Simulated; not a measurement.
# Ba3CaF8: the cell at several levels of theory, part 2 of 3

The system is Ba3CaF8, fluorite host, a generated structure that needn't be the ground state.

Plane waves. The steps go on from the part before.

## Step 3: Relaxation with r2SCAN

The cell of step 2 is the starting point.

input.yaml

```yaml
crystal:
  lattice:
    - [4.2683189365, -6.0887013495, 0.0]
    - [4.2683189365, 6.0887013495, 0.0]
    - [0.0, 0.0, 4.3137769828]
  atoms:
    - { symbol: Ba, position: [0.0, 0.5, 0.0] }
    - { symbol: F, position: [0.3499143287, 0.1127021146, 0.5] }
    - { symbol: F, position: [0.1127021146, 0.3499143287, 0.5] }
    - { symbol: Ba, position: [0.5, 0.5, 0.5] }
    - { symbol: F, position: [0.8863613601, 0.1136386399, 0.0] }
    - { symbol: F, position: [0.6249146106, 0.3750853894, 0.0] }
    - { symbol: Ca, position: [0.0, 0.0, 0.5] }
    - { symbol: F, position: [0.3750853894, 0.6249146106, 0.0] }
    - { symbol: F, position: [0.1136386399, 0.8863613601, 0.0] }
    - { symbol: Ba, position: [0.5, 0.0, 0.0] }
    - { symbol: F, position: [0.8872978854, 0.6500856713, 0.5] }
    - { symbol: F, position: [0.6500856713, 0.8872978854, 0.5] }
kpoints:
  mp_grid: { grid: [4, 4, 6] }
hamiltonian:
  xc: r2scan
scf:
  occupations: { method: fermi_dirac, width: 0.02 }
relax:
  f_tol: 0.005
  cell: {}
```

The log of the run:

```text
Engine: dft, x86_64-unknown-linux-gnu
Pseudopotentials: kind: paw
Pseudopotential: Ba, paw, valence charge 10, recommended cutoff 500 eV (meta_gga), Ba.paw
Pseudopotential: F, paw, valence charge 7, recommended cutoff 500 eV (meta_gga), F.paw
Pseudopotential: Ca, paw, valence charge 10, recommended cutoff 500 eV (meta_gga), Ca.paw
Functional definition: r2SCAN
  parameter k0 = 0.174
  parameter k1 = 0.065
  parameter a1 = 4.9479
  exchange = r2scan_x(k0 = k0, k1 = k1, a1 = a1)
  correlation = r2scan_c
Crystal: 12 atoms, lattice volume = 224.217 Å³
Basis set: ecut = 500 eV, 5719 PW (Γ), exchange–correlation on 240×240×128 points (64 copies of the dense FFT grid, shifted against one another)
Bands: 60, of which v1, the nominal top of the filled ones, is band 48 counted from 1 (47 counted from 0)
Symmetry: 8 space group operations
Space group: Cmmm (ITA 65), of the structure as read, at distance tolerance 6.1e-5 Å
k-points: 28 of 96
Non-local potential: Ba, projectors of the file, l = 0: 3, l = 1: 2, l = 2: 2, l = 3: 2
Non-local potential: F, projectors of the file, l = 0: 2, l = 1: 2, l = 2: 1
Non-local potential: Ca, projectors of the file, l = 0: 3, l = 1: 2, l = 2: 2
PAW form: soft (Blöchl's): semilocal exchange-correlation on the pseudo side does not see the compensation charge
PAW frozen core: Ba, regenerated for the run's functional (the file was generated under x = pbe(κ = 0.804, μ = 0.2195149727645171), c = pbe(β = 0.06672455060314922))
PAW frozen core: F, regenerated for the run's functional (the file was generated under x = pbe(κ = 0.804, μ = 0.2195149727645171), c = pbe(β = 0.06672455060314922))
PAW frozen core: Ca, regenerated for the run's functional (the file was generated under x = pbe(κ = 0.804, μ = 0.2195149727645171), c = pbe(β = 0.06672455060314922))
PAW one-centre angular grid: Ba, 302 points (default); XC on 160 Gauss nodes
PAW one-centre angular grid: F, 302 points (default); XC on 160 Gauss nodes
PAW one-centre angular grid: Ca, 302 points (default); XC on 160 Gauss nodes
Initial density: superposition of atomic densities (neutral atoms: chi_scale 0, normalization atom), corrected by the library's trained network
Initial wavefunctions: pseudopotential atomic-orbital guess
Functional: x = r2scan, c = r2scan; τ floored in thin density (d = 2e-4 eV/Å³)
SCF iter   1: F=—  HF=-26219.395569 eV  |F-HF|=—  |Δ(HF+E_count)|=         —  Δρ=8.97e-3  dr2=1.90e-1  dr2_τ=2.45e-1  ethr=1.77e-3  ⟨swp⟩=10.7  Hψ=9035  notcnv=0
preconditioner: auto → Resta (q_TF=auto, 2.369 Å⁻¹)  ε∞=2.8  [insulator: Δε(μ)=7.023 eV  Ē_g=17.770 eV  σ=0.020 eV  W_gap=1.00  n_scr=56 (ndim 8)  ℏωp=24.0 eV  f_vac=0.131  D(μ)=0.00/eV (n_scr^D=0)  ε∞_Penn≈2.8]
SCF iter   2: F=—  HF=-26219.716733 eV  |F-HF|=—  |Δ(HF+E_count)|=   3.21e-1  Δρ=4.00e-3  dr2=1.60e-2  dr2_τ=4.26e-3  ethr=1.98e-4  ⟨swp⟩=3.0  Hψ=3388  notcnv=0  defer=224
SCF iter   3: F=—  HF=-26219.714028 eV  |F-HF|=—  |Δ(HF+E_count)|=   2.71e-3  Δρ=1.53e-3  dr2=3.81e-3  dr2_τ=4.94e-4  ethr=1.67e-5  ⟨swp⟩=2.3  Hψ=2500  notcnv=0  defer=84
automatic band count: iteration 3 solves 55 bands in place of 60: the levels show a gap, and the empty bands left out lie too high to hold charge; the band table lists the bands solved (type scf.n_extra_bands for more)
SCF iter   4: F=—  HF=-26219.713107 eV  |F-HF|=—  |Δ(HF+E_count)|=   9.21e-4  Δρ=3.02e-4  dr2=1.00e-4  dr2_τ=1.95e-5  ethr=3.97e-6  ⟨swp⟩=2.4  Hψ=2938  notcnv=0  defer=84
SCF iter   5: F=—  HF=-26219.712899 eV  |F-HF|=—  |Δ(HF+E_count)|=   2.08e-4  Δρ=1.08e-4  dr2=1.56e-5  dr2_τ=1.69e-6  ethr=1.04e-7  ⟨swp⟩=2.0  Hψ=2747  notcnv=0  defer=84
SCF iter   6: F=—  HF=-26219.713165 eV  |F-HF|=—  |Δ(HF+E_count)|=   2.66e-4  Δρ=2.77e-5  dr2=1.14e-6  dr2_τ=1.69e-7  ethr=1.62e-8  ⟨swp⟩=2.0  Hψ=2772  notcnv=0  defer=84
SCF iter   7: F=-26219.713165 eV  HF=-26219.713165 eV  |F-HF|=6.26e-8  |Δ(HF+E_count)|=   6.32e-7  Δρ=5.07e-6  dr2=5.89e-8  dr2_τ=5.83e-9  ethr=1.04e-10  ⟨swp⟩=3.0  Hψ=6806  notcnv=0
SCF 1 converged in 7 iterations: F = -26219.713165 eV  dr2 = 5.89e-8
relax step   1: F+E_penalty+E_count = -26219.71316534 eV  Δ(F+E_penalty+E_count) = +0.000e0 eV  max|allowed force component| = 4.251e-2 eV/Å  Δτ_max = 0.0000 Å  P = -1.702 GPa  Ω = 224.217 Å³  (7 SCF iters, dr2 threshold 1.00e-7 eV, accepted)
Crystal: 12 atoms, lattice volume = 211.241 Å³
Basis set: ecut = 500 eV, 5401 PW (Γ), exchange–correlation on 240×240×128 points (64 copies of the dense FFT grid, shifted against one another)
Initial density: handed on by an earlier stage of this run
Initial wavefunctions: those handed on with the density
iter 1 solved again at ethr=4.70e-5 eV; its pass at ethr=3.10e-3 eV (dr2=4.51e-2 eV) is discarded
SCF iter   1: F=—  HF=-26219.585648 eV  |F-HF|=—  |Δ(HF+E_count)|=         —  Δρ=3.72e-3  dr2=4.63e-2  dr2_τ=2.56e-1  ethr=4.70e-5  ⟨swp⟩=2.9  Hψ=8406  notcnv=0
automatic band count: iteration 1 solves 55 bands in place of 60: the levels show a gap, and the empty bands left out lie too high to hold charge; the band table lists the bands solved (type scf.n_extra_bands for more)
preconditioner: auto → Resta (q_TF=auto, 2.392 Å⁻¹)  ε∞=3.1  [insulator: Δε(μ)=6.884 eV  Ē_g=17.210 eV  σ=0.020 eV  W_gap=1.00  n_scr=56 (ndim 8)  ℏωp=24.8 eV  f_vac=0.115  D(μ)=0.00/eV (n_scr^D=0)  ε∞_Penn≈3.1]
SCF iter   2: F=—  HF=-26219.698211 eV  |F-HF|=—  |Δ(HF+E_count)|=   1.13e-1  Δρ=1.97e-3  dr2=1.06e-2  dr2_τ=7.18e-4  ethr=4.70e-5  ⟨swp⟩=4.2  Hψ=3433  notcnv=0
SCF iter   3: F=—  HF=-26219.697055 eV  |F-HF|=—  |Δ(HF+E_count)|=   1.16e-3  Δρ=7.68e-4  dr2=2.21e-3  dr2_τ=9.59e-5  ethr=1.10e-5  ⟨swp⟩=2.7  Hψ=2745  notcnv=0
SCF iter   4: F=—  HF=-26219.697023 eV  |F-HF|=—  |Δ(HF+E_count)|=   3.20e-5  Δρ=2.20e-4  dr2=1.40e-4  dr2_τ=7.56e-6  ethr=2.30e-6  ⟨swp⟩=2.0  Hψ=2742  notcnv=0
SCF iter   5: F=—  HF=-26219.697438 eV  |F-HF|=—  |Δ(HF+E_count)|=   4.14e-4  Δρ=1.14e-4  dr2=1.53e-5  dr2_τ=1.70e-6  ethr=1.46e-7  ⟨swp⟩=2.0  Hψ=2616  notcnv=0
SCF iter   6: F=—  HF=-26219.697444 eV  |F-HF|=—  |Δ(HF+E_count)|=   5.98e-6  Δρ=5.18e-5  dr2=3.54e-6  dr2_τ=3.43e-7  ethr=1.59e-8  ⟨swp⟩=2.0  Hψ=2772  notcnv=0
SCF iter   7: F=-26219.697444 eV  HF=-26219.697444 eV  |F-HF|=1.87e-7  |Δ(HF+E_count)|=   6.64e-7  Δρ=9.10e-6  dr2=1.55e-7  dr2_τ=2.37e-8  ethr=1.25e-9  ⟨swp⟩=4.0  Hψ=5012  notcnv=0
SCF 2 converged in 7 iterations: F = -26219.697444 eV  dr2 = 1.55e-7
relax step   2: F+E_penalty+E_count = -26219.69744441 eV  Δ(F+E_penalty+E_count) = +1.572e-2 eV  max|allowed force component| = 1.627e-1 eV/Å  Δτ_max = 0.0144 Å  P = +2.315 GPa  Ω = 211.241 Å³  energy of the carried Pulay correction = +5.956e-3 eV  (7 SCF iters, dr2 threshold 1.20e-6 eV, rejected (line search))
Crystal: 12 atoms, lattice volume = 218.537 Å³
Basis set: ecut = 500 eV, 5547 PW (Γ), exchange–correlation on 240×240×128 points (64 copies of the dense FFT grid, shifted against one another)
iter 1 solved again at ethr=2.92e-5 eV; its pass at ethr=3.10e-3 eV (dr2=2.80e-2 eV) is discarded
SCF iter   1: F=—  HF=-26219.528931 eV  |F-HF|=—  |Δ(HF+E_count)|=         —  Δρ=3.95e-3  dr2=2.87e-2  dr2_τ=3.07e-1  ethr=2.92e-5  ⟨swp⟩=3.0  Hψ=8123  notcnv=0
automatic band count: iteration 1 solves 55 bands in place of 60: the levels show a gap, and the empty bands left out lie too high to hold charge; the band table lists the bands solved (type scf.n_extra_bands for more)
preconditioner: auto → Resta (q_TF=auto, 2.379 Å⁻¹)  ε∞=3.0  [insulator: Δε(μ)=6.768 eV  Ē_g=17.075 eV  σ=0.020 eV  W_gap=1.00  n_scr=56 (ndim 8)  ℏωp=24.4 eV  f_vac=0.134  D(μ)=0.00/eV (n_scr^D=0)  ε∞_Penn≈3.0]
SCF iter   2: F=—  HF=-26219.750712 eV  |F-HF|=—  |Δ(HF+E_count)|=   2.22e-1  Δρ=2.08e-3  dr2=5.92e-3  dr2_τ=7.63e-4  ethr=2.92e-5  ⟨swp⟩=4.0  Hψ=3333  notcnv=0
SCF iter   3: F=—  HF=-26219.750025 eV  |F-HF|=—  |Δ(HF+E_count)|=   6.87e-4  Δρ=8.07e-4  dr2=1.69e-3  dr2_τ=1.07e-4  ethr=6.17e-6  ⟨swp⟩=2.0  Hψ=2315  notcnv=0
SCF iter   4: F=—  HF=-26219.750307 eV  |F-HF|=—  |Δ(HF+E_count)|=   2.82e-4  Δρ=1.91e-4  dr2=1.18e-4  dr2_τ=5.86e-6  ethr=1.76e-6  ⟨swp⟩=2.1  Hψ=2735  notcnv=0
SCF iter   5: F=—  HF=-26219.750288 eV  |F-HF|=—  |Δ(HF+E_count)|=   1.96e-5  Δρ=6.49e-5  dr2=9.62e-6  dr2_τ=8.88e-7  ethr=1.23e-7  ⟨swp⟩=2.0  Hψ=2831  notcnv=0
SCF iter   6: F=—  HF=-26219.750571 eV  |F-HF|=—  |Δ(HF+E_count)|=   2.83e-4  Δρ=5.24e-5  dr2=3.56e-6  dr2_τ=3.25e-7  ethr=1.00e-8  ⟨swp⟩=2.0  Hψ=2772  notcnv=0
SCF iter   7: F=—  HF=-26219.750571 eV  |F-HF|=—  |Δ(HF+E_count)|=   1.48e-7  Δρ=1.44e-5  dr2=3.25e-7  dr2_τ=2.90e-8  ethr=3.70e-9  ⟨swp⟩=2.0  Hψ=2772  notcnv=0
SCF iter   8: F=—  HF=-26219.750571 eV  |F-HF|=—  |Δ(HF+E_count)|=   2.26e-7  Δρ=2.84e-6  dr2=1.68e-8  dr2_τ=1.01e-9  ethr=3.39e-10  ⟨swp⟩=2.0  Hψ=2603  notcnv=0
SCF iter   9: F=—  HF=-26219.750571 eV  |F-HF|=—  |Δ(HF+E_count)|=   2.42e-8  Δρ=1.07e-6  dr2=1.78e-9  dr2_τ=1.27e-10  ethr=1.75e-11  ⟨swp⟩=2.0  Hψ=2740  notcnv=0
SCF iter  10: F=—  HF=-26219.750571 eV  |F-HF|=—  |Δ(HF+E_count)|=  7.28e-12  Δρ=3.50e-7  dr2=1.84e-10  dr2_τ=1.80e-11  ethr=1.85e-12  ⟨swp⟩=2.0  Hψ=2772  notcnv=0
SCF iter  11: F=-26219.750571 eV  HF=-26219.750571 eV  |F-HF|=3.64e-12  |Δ(HF+E_count)|=  5.09e-11  Δρ=1.04e-7  dr2=1.98e-11  dr2_τ=1.15e-12  ethr=1.00e-12  ⟨swp⟩=4.0  Hψ=4917  notcnv=0
SCF 3 converged in 11 iterations: F = -26219.750571 eV  dr2 = 1.98e-11
relax step   3: F+E_penalty+E_count = -26219.75057132 eV  Δ(F+E_penalty+E_count) = -3.741e-2 eV  max|allowed force component| = 4.416e-2 eV/Å  Δτ_max = 0.0177 Å  P = -0.194 GPa  Ω = 218.537 Å³  energy of the carried Pulay correction = +2.535e-3 eV  (11 SCF iters, accepted)
[... 12 lines left out ...]
relax step   4: F+E_penalty+E_count = -26219.75160800 eV  Δ(F+E_penalty+E_count) = -1.037e-3 eV  max|allowed force component| = 1.890e-2 eV/Å  Δτ_max = 0.0082 Å  P = +0.042 GPa  Ω = 217.836 Å³  energy of the carried Pulay correction = +2.855e-3 eV  (6 SCF iters, dr2 threshold 1.22e-7 eV, accepted)
[... 10 lines left out ...]
relax step   5: F+E_penalty+E_count = -26219.75170336 eV  Δ(F+E_penalty+E_count) = -9.536e-5 eV  max|allowed force component| = 4.564e-4 eV/Å  Δτ_max = 0.0023 Å  P = -0.001 GPa  Ω = 217.955 Å³  energy of the carried Pulay correction = +2.801e-3 eV  (5 SCF iters, dr2 threshold 2.23e-8 eV, accepted)
Basis set: ecut = 500 eV, 5539 PW (Γ), exchange–correlation on 216×216×128 points (64 copies of the dense FFT grid, shifted against one another)
Initial wavefunctions: pseudopotential atomic-orbital guess (no wavefunctions were taken with the density)
iter 1 solved again at ethr=5.08e-8 eV; its pass at ethr=3.10e-3 eV (dr2=4.87e-5 eV) is discarded
SCF iter   1: F=—  HF=-26219.748547 eV  |F-HF|=—  |Δ(HF+E_count)|=         —  Δρ=1.01e-4  dr2=2.21e-6  dr2_τ=7.62e-6  ethr=5.08e-8  ⟨swp⟩=3.2  Hψ=15587  notcnv=0
preconditioner: auto → Resta (q_TF=auto, 2.380 Å⁻¹)  ε∞=2.9  [insulator: Δε(μ)=6.757 eV  Ē_g=17.650 eV  σ=0.020 eV  W_gap=1.00  n_scr=56 (ndim 8)  ℏωp=24.4 eV  f_vac=0.128  D(μ)=0.00/eV (n_scr^D=0)  ε∞_Penn≈2.9]
SCF iter   2: F=—  HF=-26219.748552 eV  |F-HF|=—  |Δ(HF+E_count)|=   4.44e-6  Δρ=5.08e-5  dr2=6.66e-7  dr2_τ=1.07e-6  ethr=2.30e-9  ⟨swp⟩=2.0  Hψ=2398  notcnv=0
SCF iter   3: F=—  HF=-26219.748553 eV  |F-HF|=—  |Δ(HF+E_count)|=   1.28e-6  Δρ=1.38e-5  dr2=1.43e-7  dr2_τ=4.73e-8  ethr=6.94e-10  ⟨swp⟩=2.0  Hψ=2912  notcnv=0
SCF iter   4: F=—  HF=-26219.748553 eV  |F-HF|=—  |Δ(HF+E_count)|=   5.46e-9  Δρ=1.03e-6  dr2=1.39e-9  dr2_τ=2.94e-10  ethr=1.49e-10  ⟨swp⟩=2.0  Hψ=2912  notcnv=0
SCF iter   5: F=—  HF=-26219.748553 eV  |F-HF|=—  |Δ(HF+E_count)|=   1.40e-9  Δρ=3.37e-7  dr2=1.71e-10  dr2_τ=3.20e-11  ethr=1.00e-12  ⟨swp⟩=6.8  Hψ=7650  notcnv=0
SCF iter   6: F=-26219.748553 eV  HF=-26219.748553 eV  |F-HF|=1.09e-11  |Δ(HF+E_count)|=  4.00e-11  Δρ=8.86e-8  dr2=1.53e-11  dr2_τ=9.23e-13  ethr=1.00e-12  ⟨swp⟩=4.0  Hψ=5122  notcnv=0
SCF 6 converged in 6 iterations: F = -26219.748553 eV  dr2 = 1.53e-11
relax step   6: F+E_penalty+E_count = -26219.74855301 eV  Δ(F+E_penalty+E_count) = +3.150e-3 eV  max|allowed force component| = 5.442e-4 eV/Å  Δτ_max = 0.0000 Å  P = +0.017 GPa  Ω = 217.955 Å³  stress off target by 1.85e-2 GPa  SCF on the basis re-selected at this cell (its energy is not comparable with the rows above)  (6 SCF iters)
basis re-selected at this cell: Δ(F+E_penalty+E_count) = +3.150e-3 eV, ΔP = +0.018 GPa vs the last step (what re-selecting the basis moved, of the pressure what is left beyond the Pulay correction that the steps carried, after the strain that the cell walked since its last selection, with what the two solves' SCF thresholds leave and, on support functions, any second-order correction that the steps lacked; it is no measure of the basis error at this ecutwfc). The dense FFT grid was sized anew with the basis: this SCF ran on 54×54×32 points, the steps before it on 60×60×32, so part of this shift can come from that change (see relax.cell in the input reference). This SCF's stress stands 1.85e-2 GPa from its target on what of the cell is left free (relax.cell.stress_tol is 5.00e-2 GPa) and its largest allowed force component is 5.44e-4 eV/Å (relax.f_tol is 5.00e-3 eV/Å): within both
SCF converged after 6 iterations
Free energy (F): -26219.748553 eV
Harris-Foulkes:  -26219.748553 eV  (|F-HF|=1.09e-11)
Internal energy: -26219.748553 eV  (E = F + TS)
E sigma→0 (E₀):  -26219.748553 eV
Fermi energy:    6.633525 eV
--- Per-component energies (eV) ---
  E_band       = -562.823560
  E_kinetic    = 2457.499303
  E_local      = -6560.054195  (includes V_loc(G=0)·N_el)
  E_nonlocal   = 811.428621
  E_hartree    = 2463.041601
  E_xc         = -1251.347393
  E_vxc        = -1580.139294  (∫ρ·V_xc dr)
  E_paw        = -18241.600167  (= ΣΔE_a)
  E_vpaw       = -720.740006  (= ΣTr[D̂ρ^β])
  E_aug_tail   = 0.007972  (compensation charges beyond the density's cutoff)
  E_vtau       = 103.090530  (kinetic-family band-sum trace: ∫τ·v_τ [+ j·A + Jᵃ·Aᵃ] dr)
  E_ewald      = -5898.463746
  E_core_change = -0.260550  (= ΣΔE_core)
  E_smearing   = -0.000000  (= −TS)
  E_closure    = -0.000000  (closes the sum)
  Σ components = -26219.748553   (vs F -26219.748553, Δ=0.00e0)
--- Forces (eV/Å), atoms counted from 1 ---
  atom   1  Ba     0.00000000     0.00000000     0.00000000
  atom   2  F     -0.00023092     0.00054419     0.00000000
  atom   3  F     -0.00023092    -0.00054419     0.00000000
  atom   4  Ba     0.00000000     0.00000000     0.00000000
  atom   5  F      0.00000000    -0.00028139     0.00000000
  atom   6  F      0.00000000     0.00010452     0.00000000
  atom   7  Ca    -0.00000000     0.00000000     0.00000000
  atom   8  F      0.00000000    -0.00010452     0.00000000
  atom   9  F      0.00000000     0.00028139     0.00000000
  atom  10  Ba     0.00000000     0.00000000     0.00000000
  atom  11  F      0.00023092     0.00054419     0.00000000
  atom  12  F      0.00023092    -0.00054419     0.00000000
  max |Σ_I F_I| component: 0.00e0 eV/Å
--- Stress (GPa, compression-positive) ---
        0.015006       0.000000       0.000000
        0.000000       0.017066       0.000000
        0.000000       0.000000       0.018532
  P = ⅓ Tr σ = 0.0169 GPa (0.169 kbar)
--- Band table (eV; the first three rows and the last of 28) ---
  k-point 0: bands = ["-34.7879", "-20.9121", "-20.4887", "-20.4861", "-18.2503", "-17.9777", "-17.8180", "-17.7064", "-17.4561", "-17.4422", "-17.0784", "-17.0219", "-14.8695", "-14.7436", "-14.7398", "-5.6650", "-5.6632", "-5.4063", "-5.3736", "-5.2839", "-5.2705", "-5.2284", "-5.1270", "-4.9635", "0.7735", "0.8793", "0.9531", "1.0379", "1.5476", "1.5918", "1.6083", "1.6105", "1.7933", "1.9276", "2.0487", "2.0510", "2.0614", "2.0630", "2.1005", "2.1398", "2.3787", "2.5306", "2.5901", "2.6672", "2.7016", "2.8398", "2.9802", "3.2216", "9.9949", "10.7686", "12.3479", "12.4652", "12.5787", "12.5929", "12.5977", "12.6462", "12.6647", "12.7995", "12.9866", "12.9944"]
  k-point 1: bands = ["-34.7873", "-20.8585", "-20.4806", "-20.4569", "-18.2408", "-18.0241", "-17.8127", "-17.6900", "-17.5013", "-17.4962", "-17.1234", "-17.0247", "-14.8155", "-14.7621", "-14.7426", "-5.6414", "-5.6324", "-5.4878", "-5.3692", "-5.3334", "-5.2849", "-5.2644", "-5.1564", "-5.0297", "0.8860", "1.0063", "1.0718", "1.1488", "1.5384", "1.6014", "1.6394", "1.6865", "1.8236", "1.9478", "1.9607", "2.0099", "2.0309", "2.0468", "2.0931", "2.1540", "2.3600", "2.3677", "2.5825", "2.7519", "2.8046", "2.8298", "2.9357", "3.2203", "10.3319", "10.9926", "11.4509", "11.9313", "12.4627", "12.5794", "12.6286", "12.7091", "12.9600", "13.0967", "13.1849", "13.4432"]
  k-point 2: bands = ["-34.7860", "-20.7264", "-20.4847", "-20.3959", "-18.2217", "-18.1156", "-17.8021", "-17.6555", "-17.6100", "-17.5942", "-17.2074", "-17.0315", "-14.8071", "-14.7408", "-14.7129", "-5.6601", "-5.5850", "-5.5770", "-5.4157", "-5.3500", "-5.3402", "-5.3115", "-5.2114", "-5.1568", "1.0962", "1.1201", "1.3073", "1.4855", "1.4989", "1.6615", "1.6818", "1.6851", "1.7021", "1.8728", "1.9569", "1.9573", "2.0186", "2.0875", "2.1485", "2.2234", "2.3160", "2.3699", "2.5669", "2.6598", "2.8804", "2.8872", "2.9027", "3.2274", "10.7335", "10.9254", "11.3672", "11.6158", "12.5165", "12.6451", "12.7056", "12.9598", "13.1291", "13.2234", "13.2963", "13.4227"]
  k-point 27: bands = ["-34.7853", "-20.6188", "-20.5192", "-20.3642", "-18.3264", "-18.0464", "-17.8681", "-17.7150", "-17.5934", "-17.5623", "-17.3324", "-16.9452", "-14.8334", "-14.7472", "-14.6704", "-5.7601", "-5.7254", "-5.5727", "-5.5302", "-5.3595", "-5.2452", "-5.2363", "-5.2119", "-5.1035", "0.8374", "0.9057", "1.3417", "1.3991", "1.4609", "1.5792", "1.6268", "1.8017", "1.9630", "1.9931", "1.9940", "2.0039", "2.0873", "2.1453", "2.3582", "2.4147", "2.4659", "2.5842", "2.5904", "2.6036", "2.6874", "2.8259", "2.9259", "3.0795", "10.1647", "10.9591", "12.2136", "12.4778", "12.4824", "12.5822", "12.6898", "12.7391", "12.9920", "13.0118", "13.1492", "13.1720"]
--- Relaxed structure (5 steps of the walk, 4 accepted, 1 SCFs on fresh bases) ---
  F+E_penalty+E_count = -26219.74855301 eV   max|allowed force component| = 5.442e-4 eV/Å   (the final SCF, on the basis selected at the relaxed cell)
  cell:  # Å, volume = 217.9549 Å³
    - [4.228183692477061, -6.037811837422803, 0.0]
    - [4.228183692477061, 6.037811837422803, 0.0]
    - [0.0, 0.0, 4.268773717684065]
  atoms:
    - { symbol: Ba, position: [0.0, 0.49999999999999994, 0.0] }
    - { symbol: F, position: [0.3484087607294661, 0.11221108063466712, 0.4999999999999999] }
    - { symbol: F, position: [0.11221108063466712, 0.3484087607294661, 0.4999999999999999] }
    - { symbol: Ba, position: [0.49999999999999994, 0.49999999999999994, 0.4999999999999999] }
    - { symbol: F, position: [0.8873347326006445, 0.11266526739935534, 0.0] }
    - { symbol: F, position: [0.6248599687558232, 0.37514003124417666, 0.0] }
    - { symbol: Ca, position: [-2.854069821245966e-20, -4.7983135286378704e-21, 0.4999999999999999] }
    - { symbol: F, position: [0.37514003124417666, 0.6248599687558232, 0.0] }
    - { symbol: F, position: [0.11266526739935534, 0.8873347326006445, 0.0] }
    - { symbol: Ba, position: [0.49999999999999994, 0.0, 0.0] }
    - { symbol: F, position: [0.8877889193653327, 0.6515912392705338, 0.4999999999999999] }
    - { symbol: F, position: [0.6515912392705338, 0.8877889193653327, 0.4999999999999999] }
```

It took 8.2 s on 1 × NVIDIA H100 80GB HBM3 with 2 threads of AMD EPYC 7R13 (Zen 3), shared host; peak host memory 1.4 GiB.

Step by step:

```tsv
step	energy change (meV/atom)	largest force (eV/Å)	pressure (GPa)	volume (Å³/atom)
1	0.0	0.0425	-1.70	18.685
2*	1.3	0.1627	2.32	17.603
3	-3.1	0.0442	-0.19	18.211
4	-3.2	0.0189	0.04	18.153
5	-3.2	0.0005	0.00	18.163
6	-2.9	0.0005	0.02	18.163
```

A star marks a trial step that the optimiser took back.

Step 6 solves the same cell on a plane-wave basis chosen anew, so the energy can jump there without a move.

The table lists every geometry solved, with passes on a fresh basis, whose energies don't compare exactly with the rows above.

```
                       before   after   change
                a (Å)   8.537   8.456  -0.94 %
                b (Å)  12.177  12.076  -0.84 %
                c (Å)   4.314   4.269  -1.04 %
     volume (Å³/atom)  18.685  18.163  -2.79 %
shortest distance (Å)   2.446   2.414  -1.33 %
          space group    Cmmm    Cmmm     same
```

(Part 2 of 3 ends here.)
